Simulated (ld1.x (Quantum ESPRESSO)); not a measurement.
# Ce: generating and testing an ultrasoft potential

Do these settings give a usable potential? It is generated, then checked for transferability, scattering, ghosts and hardness.

Program: ld1.x (Quantum ESPRESSO) 7.5. Reference atom: PBE, scalar-relativistic, spherical and spin-unpolarised. All values are calculated.

**1. The design**

The settings as typed:

| Item | Value |
| --- | --- |
| element | cerium (Ce, Z = 58) |
| type | ultrasoft |
| frozen core | [Kr] 4d10 |
| valence charge | 12 |
| reference configuration | 4f1 5s2 5p6 5d1 6s2 6p0 |
| partial waves | 5s (bound): rcut 2.30, rcutus 2.55 bohr; 6s (bound): rcut 2.30, rcutus 2.55 bohr; 5p (bound): rcut 3.20, rcutus 3.55 bohr; 6p (bound, empty): rcut 3.20, rcutus 3.55 bohr; 5d (bound): rcut 2.65, rcutus 3.50 bohr; 5d channel at 3.1 Ry: rcut 2.65, rcutus 3.50 bohr; 4f (bound): rcut 0.95, rcutus 1.30 bohr; 4f channel at 0.6 Ry: rcut 0.95, rcutus 1.30 bohr |
| local potential | all-electron potential smoothed inside 1.90 bohr (lloc = -1) |
| core correction | not asked for |
| augmentation charge | PSQ, inside the norm-conserving radii |

An earlier all-electron run gives the scale for the radii.

All-electron outer shells of the reference configuration (PBE, scalar-relativistic, ld1.x):

```tsv
shell	level (eV)	outermost node (bohr)	outermost maximum (bohr)
4p	-211.06	0.33	0.62
4d	-110.49	0.31	0.66
5s	-40.59	0.75	1.37
5p	-23.22	0.81	1.55
4f	-5.38	–	0.71
6s	-3.74	1.82	3.72
5d	-3.06	0.92	2.15
6p	-1.35	2.16	4.90
```

**2. Generation**

Ce.in

```
 &input
   title='Ce', zed=58., rel=1, dft='PBE', iswitch=3,
   config='[Xe] 4f1 5d1 6s2 6p0',
   nld=4, rlderiv=3.85, eminld=-5.0, emaxld=5.0, deld=0.02
 /
 &inputp
   pseudotype=3, tm=.true., lloc=-1, rcloc=1.90,
   nlcc=.false.,
   which_augfun='PSQ', rmatch_augfun_nc=.true.,
   file_pseudopw='Ce.UPF', file_wfcaegen='ae.wfc', file_wfcncgen='nc.wfc', file_beta='beta', file_chi='chi', file_wfcusgen='us.wfc'
 /
8
5S  1  0   2.00   0.00  2.30  2.55  0.0
6S  2  0   2.00   0.00  2.30  2.55  0.0
5P  2  1   6.00   0.00  3.20  3.55  0.0
6P  3  1   0.00   0.00  3.20  3.55  0.0
5D  3  2   1.00   0.00  2.65  3.50  0.0
5D  3  2   0.00   3.10  2.65  3.50  0.0
4F  4  3   1.00   0.00  0.95  1.30  0.0
4F  4  3   0.00   0.60  0.95  1.30  0.0
 &test
   configts(1)='4f1 5s2 5p6 5d1 6s2 6p0'
 /
```

Run with:

```
$ ld1.x < Ce.in > Ce.out
```

What the program wrote to Ce.out (without the banner and most projector matrices):

```text
     Program LD1 v.7.5
     --------------------------- All-electron run ----------------------------

     Ce
     scalar relativistic calculation

     atomic number is 58.00
     dft =PBE   lsd =0 sic =0 latt =0  beta=0.20 tr2=1.0E-14
     Exchange-correlation= PBE
                           (   1   4   3   4   0   0   0)
     mesh =1255 r(mesh) = 100.94310 a.u. xmin = -7.00 dx = 0.01250
     1 Ry =  13.60569312 eV, c = 137.03599908

     n l     nl                  e(Ry)          e(Ha)          e(eV)
     1 0     1S 1( 2.00)     -2959.8822     -1479.9411    -40271.2494
     2 0     2S 1( 2.00)      -473.9186      -236.9593     -6447.9906
     2 1     2P 1( 6.00)      -424.4245      -212.2122     -5774.5890
     3 0     3S 1( 2.00)      -102.0511       -51.0255     -1388.4756
     3 1     3P 1( 6.00)       -86.3125       -43.1563     -1174.3417
     4 0     4S 1( 2.00)       -20.6496       -10.3248      -280.9523
     4 1     4P 1( 6.00)       -15.5126        -7.7563      -211.0600
     3 2     3D 1(10.00)       -63.9638       -31.9819      -870.2723
     5 0     5S 1( 2.00)        -2.9833        -1.4916       -40.5896
     5 1     5P 1( 6.00)        -1.7070        -0.8535       -23.2249
     4 2     4D 1(10.00)        -8.1205        -4.0602      -110.4850
     4 3     4F 1( 1.00)        -0.3955        -0.1978        -5.3816
     5 2     5D 1( 1.00)        -0.2248        -0.1124        -3.0589
     6 0     6S 1( 2.00)        -0.2752        -0.1376        -3.7445
     6 1     6P 1( 0.00)        -0.0991        -0.0495        -1.3482

     final scf error:  9.3E-15 reached in  34 iterations

     Etot =  -17720.920199 Ry,   -8860.460100 Ha, -241105.402090 eV

     Ekin =   18783.408991 Ry,    9391.704496 Ha,  255561.298541 eV
     Encl =  -42926.196824 Ry,  -21463.098412 Ha, -584040.660919 eV
     Eh   =    6840.264268 Ry,    3420.132134 Ha,   93066.536514 eV
     Exc  =    -418.396635 Ry,    -209.198318 Ha,   -5692.576226 eV

     normalization and overlap integrals

     s(1S/1S) =  1.000000  <r> =   0.0246  <r2> =    0.0008  r(max) =   0.0158
     s(2S/2S) =  1.000000  <r> =   0.1052  <r2> =    0.0131  r(max) =   0.0887
     s(2P/2P) =  1.000000  <r> =   0.0924  <r2> =    0.0104  r(max) =   0.0717
     s(3S/3S) =  1.000000  <r> =   0.2786  <r2> =    0.0887  r(max) =   0.2534
     s(3P/3P) =  1.000000  <r> =   0.2767  <r2> =    0.0887  r(max) =   0.2502
     s(4S/4S) =  1.000000  <r> =   0.6373  <r2> =    0.4581  r(max) =   0.5928
     s(4P/4P) =  1.000000  <r> =   0.6748  <r2> =    0.5175  r(max) =   0.6154
     s(3D/3D) =  1.000000  <r> =   0.2536  <r2> =    0.0758  r(max) =   0.2049
     s(5S/5S) =  1.000000  <r> =   1.5175  <r2> =    2.5863  r(max) =   1.3697
     s(5P/5P) =  1.000000  <r> =   1.7596  <r2> =    3.5093  r(max) =   1.5520
     s(4D/4D) =  1.000000  <r> =   0.7442  <r2> =    0.6422  r(max) =   0.6551
     s(4F/4F) =  1.000000  <r> =   1.1051  <r2> =    1.6272  r(max) =   0.7061
     s(5D/5D) =  1.000000  <r> =   2.9518  <r2> =   10.5529  r(max) =   2.1480
     s(6S/6S) =  1.000000  <r> =   4.3478  <r2> =   21.4049  r(max) =   3.7231
     s(6P/6P) =  1.000000  <r> =   5.9220  <r2> =   40.2248  r(max) =   4.9016

     ------------------------ End of All-electron run ------------------------

     --------------------- Generating US pseudopotential ---------------------

      Generating local potential from pseudized AE potential:
      Matching radius rcloc =   1.9000

      Local pseudo, rcloc= 1.896 Estimated cut-off energy=     6.95 Ry
      Wfc-us  5S rcutus= 2.559  Estimated cut-off energy=     8.58 Ry
      Wfc-us  6S rcutus= 2.559  Estimated cut-off energy=    17.36 Ry
      Wfc-us  5P rcutus= 3.542  Estimated cut-off energy=     7.12 Ry
      Wfc-us  6P rcutus= 3.542  Estimated cut-off energy=    13.34 Ry
      Wfc-us  5D rcutus= 3.542  Estimated cut-off energy=     9.24 Ry
      Wfc-us  5D rcutus= 3.542  Estimated cut-off energy=    11.37 Ry
      Wfc-us  4F rcutus= 1.303  Estimated cut-off energy=    92.42 Ry
      Wfc-us  4F rcutus= 1.303  Estimated cut-off energy=   100.46 Ry

     Q pseudized with Bessel functions
     Expected ecutrho=     667.3381 due to l1=  2   l2=  3

     ------------------- End of pseudopotential generation -------------------

     [... the all-electron block is printed once more ...]


     Computing logarithmic derivative in   3.84136
     Computing logarithmic derivative in   3.84136
     Computing the partial wave expansion
     R is outside the sphere for l=    0 j= 0.00
     R is outside the sphere for l=    0 j= 0.00
     R is outside the sphere for l=    1 j= 0.00
     R is outside the sphere for l=    1 j= 0.00
     R is outside the sphere for l=    2 j= 0.00
     R is outside the sphere for l=    2 j= 0.00
     R is outside the sphere for l=    3 j= 0.00
     R is outside the sphere for l=    3 j= 0.00

     ---------------------- Testing the pseudopotential ----------------------

     Ce
     scalar relativistic calculation

     atomic number is 58.00   valence charge is 12.00
     dft =PBE   lsd =0 sic =0 latt =0  beta=0.20 tr2=1.0E-14
     mesh =1255 r(mesh) = 100.94310 xmin = -7.00 dx = 0.01250

     n l     nl             e AE (Ry)        e PS (Ry)    De AE-PS (Ry)
     4 3     4F   1( 1.00)       -0.39554       -0.39550       -0.00004
     1 0     5S   1( 2.00)       -2.98328       -2.98324       -0.00004
     2 1     5P   1( 6.00)       -1.70700       -1.70696       -0.00003
     3 2     5D   1( 1.00)       -0.22482       -0.22481       -0.00001
     2 0     6S   1( 2.00)       -0.27522       -0.27521       -0.00000
     3 1     6P   1( 0.00)       -0.09909       -0.09909        0.00000

     eps = 7.2E-15  iter =  6

     Etot =  -17720.920199 Ry,   -8860.460100 Ha, -241105.402090 eV
     Etotps =   -79.948625 Ry,     -39.974313 Ha,   -1087.756462 eV

     Ekin =      18.818313 Ry,       9.409156 Ha,     256.036187 eV
     Encl =    -177.860525 Ry,     -88.930263 Ha,   -2419.915726 eV
     Ehrt =      65.551296 Ry,      32.775648 Ha,     891.870818 eV
     Ecxc =      -9.919074 Ry,      -4.959537 Ha,    -134.955870 eV
     Epseu=      23.461365 Ry,      11.730682 Ha,     319.208129 eV

     ---------------------- End of pseudopotential test ----------------------
```

Wall time 1.8 s (1 thread of Neoverse-V2, shared host). (Generation and the later configuration tests together.)

Partial waves on a coarse radial grid (AE all-electron, PS pseudo):

```csv
r (bohr),5d AE,5d PS
0.178,0.1720,0.0009
0.355,-0.1033,0.0071
0.533,-0.2736,0.0231
0.710,-0.2094,0.0518
0.888,-0.0359,0.0947
1.065,0.1517,0.1504
1.243,0.3149,0.2167
1.420,0.4397,0.2885
1.598,0.5275,0.3611
1.775,0.5824,0.4284
1.953,0.6119,0.4861
2.130,0.6218,0.5300
2.308,0.6179,0.5584
2.485,0.6044,0.5709
2.662,0.5848,0.5691
2.840,0.5611,0.5557
3.018,0.5352,0.5343
3.195,0.5086,0.5087
3.373,0.4815,0.4816
3.550,0.4548,0.4548
3.728,0.4284,0.4284
3.905,0.4028,0.4028
4.083,0.3778,0.3778
4.260,0.3539,0.3539
4.438,0.3307,0.3307
4.615,0.3086,0.3086
```

**3. Transferability test**

Ce.test.in

```
 &input
   title='Ce', zed=58., rel=1, dft='PBE', iswitch=2,
   config='[Xe] 4f1 5d1 6s2 6p0'
 /
 &test
   file_pseudo='Ce.UPF', nconf=8,
   configts(1)='4f1 5s2 5p6 5d1 6s2 6p0',
   configts(2)='4f1 5s2 5p6 5d1 6s1 6p0',
   configts(3)='4f1 5s2 5p6 5d1 6s0 6p0',
   configts(4)='4f1 5s2 5p6 5d0 6s0 6p0',
   configts(5)='4f1 5s2 5p6 5d1 6s0 6p2',
   configts(6)='4f1 5s2 5p6 5d1 6s0 6p1',
   configts(7)='4f1 5s1 5p6 5d1 6s2 6p0',
   configts(8)='4f0 5s2 5p6 5d2 6s1 6p0'
 /
```

Run with:

```
$ ld1.x < Ce.test.in > Ce.test.out
```

Ce.test.out, the pseudopotential blocks, each with the warnings that came before it:

```text
     ---------------------- Testing the pseudopotential ----------------------

     Ce
     scalar relativistic calculation

     atomic number is 58.00   valence charge is 12.00
     dft =PBE   lsd =0 sic =0 latt =0  beta=0.20 tr2=1.0E-14
     mesh =1255 r(mesh) = 100.94310 xmin = -7.00 dx = 0.01250

     n l     nl             e AE (Ry)        e PS (Ry)    De AE-PS (Ry)
     4 3     4F   1( 1.00)       -0.39554       -0.39550       -0.00004
     1 0     5S   1( 2.00)       -2.98328       -2.98324       -0.00004
     2 1     5P   1( 6.00)       -1.70700       -1.70696       -0.00003
     3 2     5D   1( 1.00)       -0.22482       -0.22481       -0.00001
     2 0     6S   1( 2.00)       -0.27522       -0.27521       -0.00000
     3 1     6P   1( 0.00)       -0.09909       -0.09909        0.00000

     eps = 7.2E-15  iter =  6

     Etot =  -17720.920199 Ry,   -8860.460100 Ha, -241105.402089 eV
     Etotps =   -79.948625 Ry,     -39.974313 Ha,   -1087.756462 eV

     Ekin =      18.818313 Ry,       9.409156 Ha,     256.036187 eV
     Encl =    -177.860525 Ry,     -88.930263 Ha,   -2419.915725 eV
     Ehrt =      65.551296 Ry,      32.775648 Ha,     891.870818 eV
     Ecxc =      -9.919073 Ry,      -4.959537 Ha,    -134.955870 eV
     Epseu=      23.461365 Ry,      11.730682 Ha,     319.208129 eV

     ---------------------- End of pseudopotential test ----------------------

     ---------------------- Testing the pseudopotential ----------------------

     Ce
     [...]
     n l     nl             e AE (Ry)        e PS (Ry)    De AE-PS (Ry)
     4 3     4F   1( 1.00)       -0.82941       -0.84458        0.01518  !
     1 0     5S   1( 2.00)       -3.41721       -3.42535        0.00814  !
     2 1     5P   1( 6.00)       -2.13984       -2.14649        0.00665  !
     3 2     5D   1( 1.00)       -0.62936       -0.62988        0.00052
     2 0     6S   1( 1.00)       -0.62399       -0.62529        0.00130
     3 1     6P   1( 0.00)       -0.40113       -0.39828       -0.00286

     eps = 2.9E-15  iter = 14

     Etot =  -17720.474066 Ry,   -8860.237033 Ha, -241099.332135 eV
     Etotps =   -79.501990 Ry,     -39.750995 Ha,   -1081.679677 eV
     dEtot_ae =       0.446133 Ry
     dEtot_ps =       0.446635 Ry,   Delta E=      -0.000502 Ry

     [...]
     ---------------------- End of pseudopotential test ----------------------

     Warning: n=2, l=1 expected 0 nodes, found 1
     ---------------------- Testing the pseudopotential ----------------------

     Ce
     [...]
     n l     nl             e AE (Ry)        e PS (Ry)    De AE-PS (Ry)
     4 3     4F   1( 1.00)       -1.33614       -1.40543        0.06929  !
     1 0     5S   1( 2.00)       -3.92280       -3.96481        0.04201  !
     2 1     5P   1( 6.00)       -2.64115       -2.67637        0.03523  !
     3 2     5D   1( 1.00)       -1.09179       -1.10184        0.01005  !
     2 0     6S   1( 0.00)       -1.01157       -1.02293        0.01136  !
     3 1     6P   1( 0.00)       -0.74086       -0.73286       -0.00801  !

     eps = 4.2E-15  iter = 21

     Etot =  -17719.659619 Ry,   -8859.829810 Ha, -241088.251027 eV
     Etotps =   -78.682515 Ry,     -39.341258 Ha,   -1070.530154 eV
     dEtot_ae =       1.260580 Ry
     dEtot_ps =       1.266110 Ry,   Delta E=      -0.005530 Ry

     [...]
     ---------------------- End of pseudopotential test ----------------------

     BEWARE! Errors in PS-KS equations
     Warning: n=1, l=0 expected 0 nodes, found 1
     Warning: n=2, l=0 expected 1 nodes, found 2
     Warning: n=3, l=1 expected 1 nodes, found 4
     ---------------------- Testing the pseudopotential ----------------------

     Ce
     [...]
     n l     nl             e AE (Ry)        e PS (Ry)    De AE-PS (Ry)
     4 3     4F   1( 1.00)       -2.10539       -2.20323        0.09784  !
     1 0     5S   1( 2.00)       -4.67952       -5.66012        0.98059  !
     2 1     5P   1( 6.00)       -3.37517       -3.37517        0.00000
     3 2     5D   1( 0.00)       -1.73911       -1.73911        0.00000
     2 0     6S   1( 0.00)       -1.51986       -1.51986        0.00000
     3 1     6P   1( 0.00)       -1.18253       -1.18253        0.00000

     eps = 3.8E-15  iter =  9

     Etot =  -17718.250004 Ry,   -8859.125002 Ha, -241069.072228 eV
     Etotps =   -33.774475 Ry,     -16.887237 Ha,    -459.525140 eV
     dEtot_ae =       2.670196 Ry
     dEtot_ps =      46.174151 Ry,   Delta E=     -43.503955 Ry

     [...]
     ---------------------- End of pseudopotential test ----------------------
```

5 tests gave no usable energy difference (4f1 5s2 5p6 5d0 6s0 6p0; 4f1 5s2 5p6 5d1 6s0 6p2; 4f1 5s2 5p6 5d1 6s0 6p1; 4f1 5s1 5p6 5d1 6s2 6p0; others); the test run stopped with "negative rho".

Excitation and ionisation energies from 4f1 5s2 5p6 5d1 6s2 6p0, with the error of the potential. A star marks tests that logged a warning.

```csv
valence configuration,charge,ΔE all-electron (eV),error AE − PS (meV)
4f1 5s2 5p6 5d1 6s1 6p0,+1,6.070,-6.8
4f1 5s2 5p6 5d1 6s0 6p0 *,+2,17.151,-75
```

**4. Logarithmic derivatives**

Taken from the files of the generation run. The phase is arctan(r·u′/u) with u = r·R, unwrapped, with energies in Ry. A pole is an energy at which the radial function vanishes at the test radius. The pseudo phase is shifted by a multiple of π to meet the all-electron one at the reference energy. Levels narrower than the energy grid can be missing from the poles. Left out: p, where the overlap operator is not positive , so their phases aren't trusted. The last column is the largest difference on the grid between −1 and +1 Ry.

| channel | radius (bohr) | reference (Ry) | poles AE | poles PS | window around the reference with phases within 0.05 rad (Ry) | largest difference near zero (rad) |
| --- | --- | --- | --- | --- | --- | --- |
| s | 3.84 | -0.28 | -2.97, 0.88 | -2.97, 0.88 | below 2.7 | 0.000 |
| d | 3.84 | -0.22 | 0.06, 3.13 | 0.06, 3.13 | below 1.1 | 0.025 |
| f | 3.84 | -0.40 | -0.38, 1.92 | -0.38, 1.92 | the whole range | 0.000 |

Phases (rad) along the scan:

```csv
E (Ry),d AE,d PS,f AE,f PS
-5.00,1.453,1.452,1.458,1.458
-4.48,1.446,1.446,1.452,1.452
-3.96,1.437,1.437,1.445,1.445
-3.44,1.427,1.427,1.437,1.437
-2.92,1.414,1.414,1.426,1.426
-2.40,1.396,1.396,1.413,1.413
-1.88,1.370,1.370,1.396,1.396
-1.36,1.327,1.326,1.371,1.371
-0.84,1.222,1.220,1.329,1.329
-0.32,-0.048,-0.050,-1.791,-1.791
0.20,-1.656,-1.659,-1.997,-1.997
0.72,-1.887,-1.897,-2.756,-2.756
1.24,-2.633,-2.711,-4.388,-4.388
1.76,-4.293,-4.310,-4.668,-4.668
2.28,-4.574,-4.576,-4.795,-4.795
2.80,-4.672,-4.673,-4.956,-4.956
3.32,-4.734,-4.734,-5.855,-5.838
3.84,-4.790,-4.792,-7.541,-7.537
4.36,-4.867,-4.883,-7.739,-7.737
4.88,-5.054,-5.221,-7.814,-7.812
```

**5. Plane-wave convergence, by spherical Bessel functions**

This step uses the generator's waves and projectors in a separate script. Basis: spherical Bessel functions vanishing at 20 bohr, q² up to the cutoff; potential fixed at the reference.

No cutoffs are read. The overlap operator is not positive in p (lowest eigenvalue -0.558), so the test is not defined there. The ghost test is not conclusive.

**6. Results**

| quantity | value |
| --- | --- |
| cutoffs | not determined |
| bound ghosts | not determined |
| largest test error (AE − PS) | -75 meV, for 4f1 5s2 5p6 5d1 6s0 6p0 (one of 2 tests with a warning) (5 tests unsolved) |
| largest phase difference near zero energy, channels read | 0.025 rad |
| lowest eigenvalue of the overlap (Bessel basis) | -0.558 (p) |
| density cutoff estimated by the generator | 667 Ry |

The overlap operator is not positive definite in p, so a plane-wave run would break down once the basis is large enough. The worst unpolarised test, 4f1 5s2 5p6 5d1 6s0 6p0, is off by 75 meV on 17.2 eV; by total energies transferability rates as fair where solved. The test run broke off, so later configurations gave nothing; the verdict rests on few tests. No cutoffs are read. Ghosts could not be judged. Near zero energy the phases of the channels with partial waves that could be evaluated agree within 0.025 rad. These are tests on the free atom; a crystal test is still owed.
